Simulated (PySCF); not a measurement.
# C₂H₇ClGeO: runs on many settings, part 2 of 2

PySCF 2.14.0. Atoms count from 0.

### Step 5. NMR shieldings: HF/pcSseg-1

What the job is given:

```
{"job": {"kind": "nmr", "xc": "HF", "basis": "pcSseg-1", "pop": false, "scf": {"diis": false, "max_cycle": 78}}, "charge": 0, "multiplicity": 1}
C     -1.883673     0.500437     0.008899
O     -1.140948    -0.676548     0.250760
Ge     0.455422    -1.059671    -0.343296
C      1.758904     0.373381     0.147348
Cl     1.711671     0.536863     1.915835
H     -1.381151     1.381263     0.416632
H     -2.057193     0.655588    -1.058967
H     -2.844623     0.378508     0.510359
H      0.422714    -1.222327    -1.854381
H      0.676214    -2.338701     0.390621
H      1.503727     1.341977    -0.279837
H      2.780135     0.128545    -0.129999
```

Method: GIAO HF/pcSseg-1 NMR shielding, non-relativistic, gas phase.

Log:

```text
final grid: 96016 points
cycle   1  E = -2689.1160032084  dE = -2.029e-01  |g| = 7.798e-01  |ddm| = 2.992e+00
cycle   2  E = -2689.1963418068  dE = -8.034e-02  |g| = 5.129e-01  |ddm| = 7.837e-01
cycle   3  E = -2689.2183796656  dE = -2.204e-02  |g| = 3.701e-01  |ddm| = 5.027e-01
cycle   4  E = -2689.2277973150  dE = -9.418e-03  |g| = 2.656e-01  |ddm| = 3.256e-01
cycle   5  E = -2689.2326999655  dE = -4.903e-03  |g| = 1.956e-01  |ddm| = 2.415e-01
cycle   6  E = -2689.2352015918  dE = -2.502e-03  |g| = 1.424e-01  |ddm| = 1.712e-01
cycle   7  E = -2689.2365655002  dE = -1.364e-03  |g| = 1.054e-01  |ddm| = 1.274e-01
cycle   8  E = -2689.2372900642  dE = -7.246e-04  |g| = 7.731e-02  |ddm| = 9.240e-02
cycle   9  E = -2689.2376883038  dE = -3.982e-04  |g| = 5.727e-02  |ddm| = 6.871e-02
cycle  10  E = -2689.2379035174  dE = -2.152e-04  |g| = 4.220e-02  |ddm| = 5.034e-02
cycle  11  E = -2689.2380219380  dE = -1.184e-04  |g| = 3.126e-02  |ddm| = 3.740e-02
cycle  12  E = -2689.2380864437  dE = -6.451e-05  |g| = 2.309e-02  |ddm| = 2.754e-02
cycle  13  E = -2689.2381219207  dE = -3.548e-05  |g| = 1.710e-02  |ddm| = 2.044e-02
cycle  14  E = -2689.2381413188  dE = -1.940e-05  |g| = 1.264e-02  |ddm| = 1.509e-02
cycle  15  E = -2689.2381519802  dE = -1.066e-05  |g| = 9.366e-03  |ddm| = 1.119e-02
cycle  16  E = -2689.2381578205  dE = -5.840e-06  |g| = 6.930e-03  |ddm| = 8.274e-03
cycle  17  E = -2689.2381610287  dE = -3.208e-06  |g| = 5.133e-03  |ddm| = 6.133e-03
cycle  18  E = -2689.2381627877  dE = -1.759e-06  |g| = 3.800e-03  |ddm| = 4.539e-03
cycle  19  E = -2689.2381637537  dE = -9.659e-07  |g| = 2.814e-03  |ddm| = 3.363e-03
cycle  20  E = -2689.2381642836  dE = -5.299e-07  |g| = 2.084e-03  |ddm| = 2.490e-03
cycle  21  E = -2689.2381645745  dE = -2.909e-07  |g| = 1.543e-03  |ddm| = 1.845e-03
cycle  22  E = -2689.2381647341  dE = -1.596e-07  |g| = 1.143e-03  |ddm| = 1.366e-03
cycle  23  E = -2689.2381648217  dE = -8.761e-08  |g| = 8.467e-04  |ddm| = 1.012e-03
cycle  24  E = -2689.2381648698  dE = -4.810e-08  |g| = 6.271e-04  |ddm| = 7.499e-04
cycle  25  E = -2689.2381648962  dE = -2.639e-08  |g| = 4.645e-04  |ddm| = 5.556e-04
cycle  26  E = -2689.2381649107  dE = -1.449e-08  |g| = 3.441e-04  |ddm| = 4.115e-04
cycle  27  E = -2689.2381649187  dE = -7.950e-09  |g| = 2.549e-04  |ddm| = 3.049e-04
cycle  28  E = -2689.2381649230  dE = -4.367e-09  |g| = 1.888e-04  |ddm| = 2.259e-04
cycle  29  E = -2689.2381649254  dE = -2.387e-09  |g| = 1.399e-04  |ddm| = 1.673e-04
cycle  30  E = -2689.2381649267  dE = -1.316e-09  |g| = 1.036e-04  |ddm| = 1.240e-04
cycle  31  E = -2689.2381649275  dE = -7.221e-10  |g| = 7.674e-05  |ddm| = 9.183e-05
cycle  32  E = -2689.2381649279  dE = -4.047e-10  |g| = 5.685e-05  |ddm| = 6.803e-05
cycle  33  E = -2689.2381649281  dE = -2.110e-10  |g| = 4.212e-05  |ddm| = 5.040e-05
cycle  34  E = -2689.2381649282  dE = -1.246e-10  |g| = 3.120e-05  |ddm| = 3.734e-05
converged SCF energy = -2689.2381649282

GIAO shielding tensors (ppm)
atom      isotropic    diamagn.    paramagn.     s11        s22        s33       span
  0 C      142.172     240.157     -97.986    118.133    118.936    189.446     71.313
  1 O      381.740     402.412     -20.672    340.174    390.610    414.435     74.261
  2 Ge    1527.871    2753.083   -1225.212   1449.980   1497.384   1636.249    186.269
  3 C      166.805     248.915     -82.110    146.591    154.404    199.420     52.830
  4 Cl     995.419    1146.163    -150.745    910.558    961.725   1113.974    203.416
  5 H       28.666      29.880      -1.214     23.155     27.961     34.882     11.727
  6 H       28.870      29.383      -0.513     24.523     26.114     35.974     11.452
  7 H       28.128      28.164      -0.036     23.395     25.372     35.617     12.222
  8 H       27.516      28.943      -1.427     20.912     22.404     39.231     18.319
  9 H       27.831      28.810      -0.979     21.374     22.685     39.433     18.059
 10 H       28.969      30.334      -1.364     23.912     27.214     35.783     11.871
 11 H       29.347      29.484      -0.137     22.966     27.865     37.210     14.244
```

Run time: 13 s. Hardware: 1 thread of Intel Xeon Platinum 8488C, shared host; peak memory 0.73 GiB.

Despite no DIIS, the SCF converged in 34 cycles.

In short: σ C0 142.2, C3 166.8, O1 381.7, Ge2 1528, H8 27.67, H5 28.55 ppm (means over like atoms).

### Step 6. Shielding tensors: KT3/IGLO-III

Settings changed since step 5:

```diff
@@ -1,2 +1,2 @@
-{"job": {"kind": "nmr", "xc": "HF", "basis": "pcSseg-1", "pop": false, "scf": {"diis": false, "max_cycle": 78}}, "charge": 0, "multiplicity": 1}
+{"job": {"kind": "nmr", "xc": "KT3", "basis": "IGLO-III", "pop": true, "scf": {"guess": "1e", "max_cycle": 59}}, "charge": 0, "multiplicity": 1}
 C     -1.883673     0.500437     0.008899
```

With the program's defaults for keys left out, this is: KT3/IGLO-III.

Log:

```text
KeyError: 'Element ge (Z=32) not found in basis IGLO-III version 0'
```

Run time: 0.02 s. Hardware: 1 thread of Intel Xeon Platinum 8488C, shared host.

Diagnosis: The basis IGLO-III has no functions for an element of the molecule, so the input was refused before any integral. Cure: choose a basis that covers all elements.

### Step 7. Side by side: NMR shifts

Shifts (ppm), means over like atoms, with basis size and wall time:

| run | C0 | C3 | H8 | H5 | H10 | O1 | functions | time |
| --- | --- | --- | --- | --- | --- | --- | --- | --- |
| PBE0/pcSseg-1 | 56.6 | 32.7 | 5.00 | 3.84 | 3.25 | -11.3 | 151 | 27 s |
| HF/pcSseg-1 | 51.2 | 26.6 | 4.48 | 3.60 | 2.99 | -47.1 | 151 | 13 s |

### Step 8. Results

The summary covers parts 1 to 2.

```
                                                              quantity                                            value
                                ¹³C shifts against TMS (PBE0/pcSseg-1)                                   56.6, 32.7 ppm
¹H shifts against TMS (PBE0/pcSseg-1, means over atoms taken as alike)                             5.00, 3.84, 3.25 ppm
                                ¹⁷O shifts against H2O (PBE0/pcSseg-1)                                        -11.3 ppm
                             ⁷³Ge shifts against GeMe4 (PBE0/pcSseg-1)                                          -16 ppm
                               ³⁵Cl shifts against HCl (PBE0/pcSseg-1)                                           20 ppm
                                       lowest singlet (PBE0/def2-SVPD)                      6.46 eV (192 nm), f = 0.017
                              brightest single state of those computed                      state 4, 7.19 eV, f = 0.021
                                                        lowest triplet                                          5.91 eV
                        largest coupling of the table (HF/aug-cc-pVDZ)  ¹J(C,H) C3–H10, 189.9 Hz (mean over like pairs)
                                              range of the shift of O1                               -47.1 to -11.3 ppm
                                         property runs in this session  5, of which 1 failed and 0 gave unsound results
```

In words: Single values in the summary come from the first sound run of each kind (PBE0/pcSseg-1; PBE0/def2-SVPD; HF/aug-cc-pVDZ), which need not be the best level. The most deshielded carbon is C0 (methyl carbon bonded to O), at 56.6 ppm: pulled downfield by the heteroatom. The lowest singlet, at 6.46 eV, is HOMO→LUMO 0.86 and is weak; of the 6 states computed, the strongest absorption comes from states 4 to 5 together at 7.19 eV. The lowest triplet lies 0.55 eV below the lowest singlet (triplets in Tamm-Dancoff, singlets in full TDDFT). Hartree-Fock holds no correlation and is known to exaggerate Fermi-contact couplings, so these values are no estimate of measured ones. Of the pairs tabulated at HF/aug-cc-pVDZ, C3–H10 (mean over like pairs) couples most strongly (189.9 Hz; Fermi contact 188.6 Hz). Couplings across rotatable bonds belong to this one conformer; where others are populated, the observed values are averages, and the simulated multiplets take (2 J gauche + J anti)/3 across rotating chain bonds. Among the atoms with a shift in every run: In ppm, O1 moves most: its shift spreads over 35.8 ppm, from -47.1 (HF/pcSseg-1) to -11.3 (PBE0/pcSseg-1). Spin-orbit coupling is left out, which matters for shieldings and couplings at and beside the heavy atoms. Couplings from bases without tight functions are rough.
